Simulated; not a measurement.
# CmI3: the cost of one run

Program: an electronic-structure code. Level of theory: DFT PBE, scalar-relativistic, plane waves, PAW. These are calculated values, not measurements.

1 further run of the same task is left out (set aside as unsound or not needed).

### 1 The system as given

It takes space group Pm-3m (No. 221, cubic). The conventional cell has a = 6.150 Å, b = 6.150 Å, c = 6.150 Å, α = 90.00°, β = 90.00°, γ = 90.00°. Around Cm (site symmetry m-3m) lie 6 I at 3.07 Å. I (site symmetry 4/mmm) has 2 Cm at 3.07 Å as nearest neighbours.

As a file:

```cif
data_structure
_symmetry_space_group_name_H-M 'P 1'
_symmetry_Int_Tables_number 1
_cell_length_a 6.1495
_cell_length_b 6.1495
_cell_length_c 6.1495
_cell_angle_alpha 90.000
_cell_angle_beta 90.000
_cell_angle_gamma 90.000
_cell_volume 232.56
loop_
_atom_site_label
_atom_site_type_symbol
_atom_site_fract_x
_atom_site_fract_y
_atom_site_fract_z
_atom_site_occupancy
Cm1 Cm 0.00000 0.00000 0.00000 1
I1 I 0.50000 0.00000 0.00000 1
I2 I 0.00000 0.00000 0.50000 1
I3 I 0.00000 0.50000 0.00000 1
```

An earlier run at PBE left this cell at 58.139 Å³/atom and 0.00 GPa (4×4×4 mesh).

The changes: atom 3 (I) moved 0.12 Å along z; atom 2 (I) moved 0.12 Å along y; strain e3 = +0.01, atoms carried along; strain e2 = -0.02, atoms carried along; all atoms moved at random (σ = 0.03 Å), cell strained at random (1 %); all atoms moved at random (σ = 0.03 Å), cell strained at random (1 %).

### 2 Atom 3 (I) moved 0.12 Å along z

input.yaml

```yaml
crystal:
  lattice:
    - [6.1495395414, 0.0, 0.0]
    - [0.0, 6.1495395414, 0.0]
    - [0.0, 0.0, 6.1495395414]
  atoms:
    - { symbol: Cm, position: [0.0, 0.0, 0.0], spin: 7.39 }
    - { symbol: I, position: [0.5, 0.0, 0.0] }
    - { symbol: I, position: [0.0, 0.0, 0.5195136561] }
    - { symbol: I, position: [0.0, 0.5, 0.0] }
basis:
  ecutwfc: 420
  ecutrho_ratio: 4
kpoints:
  mp_grid: { grid: [4, 4, 4] }
hamiltonian:
  xc: pbe
scf:
  occupations: { method: gaussian, width: 0.05 }
  lower_state_search: "off"
output:
  forces: true
  stress: true
  eigenvalues: true
  populations: true
  write_density: true
  write_potential: true
  elf: true
  volumetric_format: npy
magnetization:
  spin_polarized: true
checkpoint:
  read: start.run
  write: ck
  compress: false
  write_wavefunctions: false
  write_every: 100000
```

start.run holds the converged state of the cell before the atoms were moved.

Launch:

```sh
> dft run input.yaml --threads 2 --pin off --max-ram 3072MiB --backend cpu --events-out ev --progress --plain --runs-dir out
```

What time and memory should one allow on 2 threads of Arm Neoverse V2, shared host?

About 18 s, with a peak of 0.63 GiB.
